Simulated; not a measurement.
# AlFH₃NS₂: trial inputs and their diagnosis

3 inputs were typed for AlFH₃NS₂. Each is run as it stands; the log then has to tell whether the result can be used.

Computed with an electronic-structure code, Gaussian basis. Level: the settings change from run to run.

### 1 The geometry

An earlier PBE0-D4 in a triple-zeta def2 set relaxation fixed the geometry.

8 atoms, charge 0, spin multiplicity 1.

Atoms are counted from 1 here; the program's logs count them from 0.

Bond lengths: N1–Al2 1.758 Å, N1–H6 1.006 Å, N1–H7 1.006 Å, Al2–F3 1.650 Å, Al2–S4 2.208 Å, Al2–S5 2.468 Å, S4–S5 2.102 Å, S5–H8 1.350 Å. Angles: Al2–N1–H6 124.7°, Al2–N1–H7 124.3°, H6–N1–H7 111.0°, N1–Al2–F3 118.5°, N1–Al2–S4 120.1°, N1–Al2–S5 118.9°, F3–Al2–S4 120.0°, F3–Al2–S5 106.1°, S4–Al2–S5 53.1°, Al2–S4–S5 69.8°, Al2–S5–S4 57.1°, Al2–S5–H8 97.6°, S4–S5–H8 99.8°.

As a file:

```xyz
8
charge 0, multiplicity 1
N     0.8803    1.2088    0.1315
Al    0.4664   -0.4852    0.3549
F     0.8408   -1.2051    1.7912
S    -0.1255   -1.7196   -1.3780
S    -1.8121   -1.2415   -0.2188
H     0.8710    1.6886   -0.7522
H     1.1893    1.8191    0.8693
H    -2.2180   -0.1220   -0.8538
```

### 2 Input 1

Contents of in.yaml:

```yaml
crystal:
  periodic: [false, false, false]
  atoms:
    - {symbol: N, position_ang: [0.924271, 1.269212, 0.138038]}
    - {symbol: Al, position_ang: [0.489694, -0.509492, 0.372627]}
    - {symbol: F, position_ang: [0.882827, -1.265407, 1.880748]}
    - {symbol: S, position_ang: [-0.131772, -1.805597, -1.446861]}
    - {symbol: S, position_ang: [-1.902667, -1.303543, -0.229709]}
    - {symbol: H, position_ang: [0.914506, 1.773007, -0.789777]}
    - {symbol: H, position_ang: [1.248794, 1.910023, 0.912792]}
    - {symbol: H, position_ang: [-2.328949, -0.128052, -0.896449]}
basis:
  gaussian: {orbitals: aug-pcseg-2, point_charges: [{charge: 0.50, position_ang: [5.850, -0.862, 0.870]}]}
magnetization: {spin_polarized: true, initial_magnetization: 1}
hamiltonian: {xc: {name: wB97X-V}}
output: {forces: true}
```

The run is started by

```console
$ dft run in.yaml --threads 4 --pin off --events-out ev --progress --plain --max-ram 10444MiB
```

The program printed:

```text
Error: a molecule whose nuclei and cores have a total charge of 64 cannot have a net charge of 0 together with 1 unpaired electrons
```

Run time: 0.05 s. Hardware: 4 threads of Intel Xeon at 2.80GHz, shared host.

Diagnosis: The program refused the input. The number of unpaired electrons doesn't fit the electron count. Its coordinates are also moved off the relaxed structure (shortest distance 1.06 Å, against 1.01 Å), and have to be restored too. Cure: make charge and initial_magnetization agree: an even electron count takes an even number of unpaired electrons, and remove the point charge.

### 3 Input 2

Contents of in.yaml:

```yaml
crystal:
  periodic: [false, false, false]
  atoms:
    - {symbol: N, position_ang: [0.880258, 1.208773, 0.131464]}
    - {symbol: Al, position_ang: [0.466375, -0.485231, 0.354883]}
    - {symbol: F, position_ang: [0.840788, -1.205149, 1.791188]}
    - {symbol: S, position_ang: [-0.125497, -1.719616, -1.377963]}
    - {symbol: S, position_ang: [-1.812064, -1.241470, -0.218770]}
    - {symbol: H, position_ang: [0.870958, 1.688578, -0.752169]}
    - {symbol: H, position_ang: [1.189328, 1.819070, 0.869326]}
    - {symbol: H, position_ang: [-2.218047, -0.121954, -0.853761]}
basis:
  gaussian: {orbitals: aug-cc-pVTZ, point_charges: [{charge: 1.00, position_ang: [6.154, -0.605, 0.870]}]}
magnetization: {spin_polarized: true, initial_magnetization: 1}
hamiltonian: {xc: {name: PBE0}, dispersion: d4}
```

Launched as before.

The program printed:

```text
Error: a molecule whose nuclei and cores have a total charge of 64 cannot have a net charge of 0 together with 1 unpaired electrons
```

Run time: 0.05 s. Hardware: 4 threads of Intel Xeon at 2.80GHz, shared host.

What is wrong: The program refused the input. The number of unpaired electrons doesn't fit the electron count. To mend it, make charge and initial_magnetization agree: an even electron count takes an even number of unpaired electrons, and remove the point charge.

### 4 Input 3

Contents of in.yaml:

```yaml
crystal:
  periodic: [false, false, false]
  atoms:
    - {symbol: N, position_ang: [0.880258, 1.208773, 0.131464]}
    - {symbol: Al, position_ang: [0.466375, -0.485231, 0.354883]}
    - {symbol: F, position_ang: [0.840788, -1.205149, 1.791188]}
    - {symbol: S, position_ang: [-0.125497, -1.719616, -1.377963]}
    - {symbol: S, position_ang: [-1.812064, -1.241470, -0.218770]}
    - {symbol: H, position_ang: [0.870958, 1.688578, -0.752169]}
    - {symbol: H, position_ang: [1.189328, 1.819070, 0.869326]}
    - {symbol: H, position_ang: [-2.218047, -0.121954, -0.853761]}
basis:
  gaussian: {orbitals: "6-31G*"}
magnetization: {spin_polarized: true, initial_magnetization: 2}
hamiltonian: {xc: {name: CCSD(T)}}
output: {forces: true}
```

Same command.

The program printed:

```text
Error: YAML parse error: error: line 15 column 19: hamiltonian.xc: no functional is named "CCSD(T)"; the names, which are not case-sensitive, are SVWN5, SPW92, PBE, PBE0, PBEsol, revPBE, revPBE0, RPBE, rPW86-PBE, HSE06, wPBEh, LC-wPBE, HISS, HF, BLYP, B3LYP, B3LYP5, BHLYP, CAM-B3LYP, r2SCAN, r2SCANh, r2SCAN0, r2SCAN50, B97, wB97, wB97X, wB97X-V, B97M-V, wB97M-V, B2PLYP, B2GP-PLYP, PBE0-DH, PBE-QIDH
  --> <input>:15:19
   |
13 |   gaussian: {orbitals: "6-31G*"}
14 | magnetization: {spin_polarized: true, initial_magnetization: 2}
15 | hamiltonian: {xc: {name: CCSD(T)}}
   |                   ^ hamiltonian.xc: no functional is named "CCSD(T)"; the names, which are not case-sensitive, are SVWN5, SPW92, PBE, PBE0, PBEsol, revPBE, revPBE0, RPBE, rPW86-PBE, HSE06, wPBEh, LC-wPBE, HISS, HF, BLYP, B3LYP, B3LYP5, BHLYP, CAM-B3LYP, r2SCAN, r2SCANh, r2SCAN0, r2SCAN50, B97, wB97, wB97X, wB97X-V, B97M-V, wB97M-V, B2PLYP, B2GP-PLYP, PBE0-DH, PBE-QIDH
16 | output: {forces: true}
   |
```

Wall time 0.05 s (4 threads of Intel Xeon at 2.80GHz, shared host).

What is wrong: The program refused the input. The method's name isn't one that the program takes here. It also asks for charge 0 and multiplicity 3, another species or state than the molecule above. To mend it, set xc to hf, put the coupled-cluster method under correlation, and drop any dispersion key, and set charge and spin to those of the species named.

### 5 Summary

| input | level | ended | cause | time |
| --- | --- | --- | --- | --- |
| 1 | wB97X-V/aug-pcseg-2 | refused | the number of unpaired electrons doesn't fit the electron count | 0.05 s |
| 2 | PBE0/aug-cc-pVTZ | refused | the number of unpaired electrons doesn't fit the electron count | 0.05 s |
| 3 | CCSD(T)/6-31G* | refused | the method's name isn't one that the program takes here | 0.05 s |

3 refused. A refusal costs next to no computing time.
